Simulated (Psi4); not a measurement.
# RbI (SMILES [Rb][I]): OMP2/def2-TZVPP (core potential, density fitting for correlation)

What is the vertical singlet–triplet gap of RbI at OMP2/def2-TZVPP (core potential, density fitting for correlation)? 

The calculation is run with Psi4 1.11.

### Step 1. The molecule

RbI has 2 atoms, charge 0, and is taken as a singlet. SMILES: `[Rb][I]`. The bond length is the measured one.

Bond lengths: Rb1–I2 3.177 Å.

### Step 2. A single-point energy at OMP2/def2-TZVPP (core potential, density fitting for correlation)

calc.dat reads:

```
memory 1600 MB

molecule {
  0 1
  Rb
  I 1 r2

  r2 = 3.176879
  symmetry c1
  no_reorient
  no_com
}

set basis def2-TZVPP
set puream true
set e_convergence 1e-09
set d_convergence 1e-08
set scf_type pk
set num_frozen_docc 4

e_tot, wfn = energy('omp2', return_wfn=True)
```

Launch:

```bash
$ psi4 -i calc.dat -o calc.out -n 1
```

calc.out:

```text
[...]
    !!!  WARNING: ECP capability is in beta. Please check occupations closely.  !!!
[...]
  Running in c1 symmetry.
[...]
  Nuclear repulsion =   37.478566983744109
[...]
  Multiplicity = 1
[...]
  Nalpha       = 17
  Nbeta        = 17
[...]
    Number of basis functions: 90
[...]
   @RHF iter   1:  -320.38608617911501   -3.52075e+00   7.03483e-03 ADIIS/DIIS
[...]
   @RHF iter  10:  -320.55616232708525   -3.92220e-11   8.86592e-09 DIIS
[...]
    Orbital Energies [Eh]
    ---------------------
    Doubly Occupied:
       1A     -7.619272     2A     -5.467716     3A     -5.467383
       4A     -5.467383     5A     -2.161875     6A     -2.161593
       7A     -2.161593     8A     -2.161222     9A     -2.161222
      10A     -1.593753    11A     -0.833530    12A     -0.828229
      13A     -0.828229    14A     -0.760912    15A     -0.292984
      16A     -0.282731    17A     -0.282731
[...]
  @RHF Final Energy:  -320.55616232708525
   => Energetics <=
    Nuclear Repulsion Energy =             37.4785669837441091
    One-Electron Energy =                -635.0047470083136432
    Two-Electron Energy =                 276.9700176974842520
    Total Energy =                       -320.5561623270852465
[...]
 Multipole Moments:
 ------------------------------------------------------------------------------------
     Multipole            Electronic (a.u.)      Nuclear  (a.u.)        Total (a.u.)
 ------------------------------------------------------------------------------------
 L = 1.  Multiply by 2.5417464519 to convert [e a0] to [Debye]
 Dipole X            :         -0.0000000            0.0000000           -0.0000000
 Dipole Y            :          0.0000000            0.0000000            0.0000000
 Dipole Z            :        -32.5768660           27.7943336           -4.7825324
 Magnitude           :                                                    4.7825324
[...]
	Warning: cc_lambda option is changed to TRUE
	For this residual convergence, default PCG convergence is:     1.00e-07
[...]
	DF-MP2 Total Energy (a.u.)         :  -321.15021656998726
[...]
	DF-MP2 Total Energy (a.u.)         :  -321.15903197557310
[...]
	DF-OMP2 Total Energy (a.u.)        :  -321.15903197555042
[...]
```

Wall time 23 s (1 thread of AMD EPYC 9R45 (Zen 5), shared host); peak memory 0.32 GiB.

### Step 3. The triplet at the same level

irb.json reads:

```json
{
 "schema_name": "qcschema_input",
 "schema_version": 1,
 "molecule": {
  "schema_name": "qcschema_molecule",
  "schema_version": 2,
  "symbols": ["Rb", "I"],
  "geometry": [0.0, 0.0, 0.0, 0.0, 0.0, 6.00343124],
  "molecular_charge": 0,
  "molecular_multiplicity": 3,
  "fix_symmetry": "c1"
 },
 "driver": "energy",
 "model": {
  "method": "omp2",
  "basis": "def2-TZVPP"
 },
 "keywords": {
  "reference": "uhf",
  "puream": true,
  "e_convergence": 1e-09,
  "d_convergence": 1e-08,
  "scf_type": "pk",
  "num_frozen_docc": 4,
  "maxiter": 200
 }
}
```

Launch:

```bash
$ psi4 --qcschema irb.json -n 1 --memory 1600MB
```

stdout:

```text
[...]
    !!!  WARNING: ECP capability is in beta. Please check occupations closely.  !!!
[...]
  Running in c1 symmetry.
[...]
  Nuclear repulsion =   37.478567006957171
[...]
  Multiplicity = 3
[...]
  Nalpha       = 18
  Nbeta        = 16
[...]
    Number of basis functions: 90
[...]
   @UHF iter   1:  -320.34941012479914   -3.48395e+00   5.45854e-03 DIIS/ADIIS
[...]
   @UHF iter  13:  -320.43903881510624   -1.85878e-11   5.06650e-09 DIIS
[...]
   @S^2 Observed:                2.009933207E+00
[...]
    Orbital Energies [Eh]
    ---------------------
    Alpha Occupied:
       1A     -7.798557     2A     -5.661008     3A     -5.638978
       4A     -5.638720     5A     -2.351508     6A     -2.345601
       7A     -2.345361     8A     -2.327801     9A     -2.327690
      10A     -1.575916    11A     -0.966279    12A     -0.810061
      13A     -0.807126    14A     -0.806646    15A     -0.496081
      16A     -0.442029    17A     -0.436269    18A     -0.127650
    Alpha Virtual:
      19A      0.014139    20A      0.017134    21A      0.021722
      22A      0.035931    23A      0.036018    24A      0.036961
      25A      0.038483    26A      0.038764    27A      0.065836
[...]
  @UHF Final Energy:  -320.43903881510624
   => Energetics <=
    Nuclear Repulsion Energy =             37.4785670069571708
    One-Electron Energy =                -630.8492114762051415
    Two-Electron Energy =                 272.9316056541417197
    Total Energy =                       -320.4390388151062439
  UHF NO Occupations:
  HONO-2 :   16  A 1.9962398
  HONO-1 :   17  A 1.0000000
[...]
 Multipole Moments:
 ------------------------------------------------------------------------------------
     Multipole            Electronic (a.u.)      Nuclear  (a.u.)        Total (a.u.)
 ------------------------------------------------------------------------------------
 L = 1.  Multiply by 2.5417464519 to convert [e a0] to [Debye]
 Dipole X            :          0.0000000            0.0000000            0.0000000
 Dipole Y            :          0.0000003            0.0000000            0.0000003
 Dipole Z            :        -26.3567981           27.7943336            1.4375355
 Magnitude           :                                                    1.4375355
[...]
	Warning: cc_lambda option is changed to TRUE
	For this residual convergence, default PCG convergence is:     1.00e-07
[...]
	DF-SCS-MP2 Total Energy (a.u.)     :  -320.94777110920074
	DF-SOS-MP2 Total Energy (a.u.)     :  -320.91738778458750
[...]
	DF-SCS-OMP2 Total Energy (a.u.)    :  -320.95427721209057
	DF-SOS-OMP2 Total Energy (a.u.)    :  -320.88462189402776
	DF-SCS(N)-OMP2 Total Energy (a.u.) :  -320.80282567384756
[...]
	DF-OMP2 Total Energy (a.u.)        :  -321.01865846563226
[...]
```

The result, in JSON:

```text
{
 "driver": "energy",
 "model": {
  "method": "omp2",
  "basis": "def2-TZVPP"
 },
 "success": true,
 "return_result": -321.01865846563226,
 "properties": {
  "calcinfo_nbasis": 90,
  "calcinfo_nmo": 90,
  "calcinfo_nalpha": 18,
  "calcinfo_nbeta": 16,
  "calcinfo_natom": 2,
  "nuclear_repulsion_energy": 37.47856700695717,
  "return_energy": -321.01865846563226,
  "scf_one_electron_energy": -630.8492114762051,
  "scf_two_electron_energy": 272.9316056541417,
  "scf_dipole_moment": [2.629382551534686e-08, 2.595804141303982e-07, 1.4375355301128216],
  "scf_total_energy": -320.43903881510624,
  "scf_iterations": 13,
  "mp2_same_spin_correlation_energy": -0.20153819756620328,
  "mp2_opposite_spin_correlation_energy": -0.36796074575480353,
  "mp2_singles_energy": 0.0,
  "mp2_doubles_energy": -0.5694989433210068,
  "mp2_correlation_energy": -0.5694989433209798,
  "mp2_total_energy": -321.0085377584272
 }
}
```

It took 70 s on 1 thread of AMD EPYC 9R45 (Zen 5), shared host; peak memory 0.32 GiB.

### Step 4. Summary of results

At OMP2/def2-TZVPP (core potential, density fitting for correlation), 4 core orbitals frozen:

| quantity | value |
| --- | --- |
| singlet: total energy | -321.15903 Eh |
| singlet: HOMO energy (Hartree–Fock orbitals) | -7.69 eV |
| singlet: LUMO energy (Hartree–Fock orbitals) | -0.41 eV |
| singlet: HOMO–LUMO gap (Hartree–Fock orbitals) | 7.29 eV |
| singlet: correlation energy (4 core orbitals frozen) | -602.9 mEh |
| triplet: total energy | -321.01866 Eh |
| triplet: HOMO energy (Hartree–Fock orbitals) (highest over α and β) | -3.47 eV |
| triplet: LUMO energy (Hartree–Fock orbitals) (lowest over α and β) | -2.36 eV |
| triplet: correlation energy (4 core orbitals frozen) | -579.6 mEh |
| triplet: ⟨S²⟩ of the reference determinant | 2.010 |
| vertical energy of the triplet above the singlet | 3.820 eV |

At this shape the triplet lies 3.82 eV (88 kcal/mol) above the singlet.
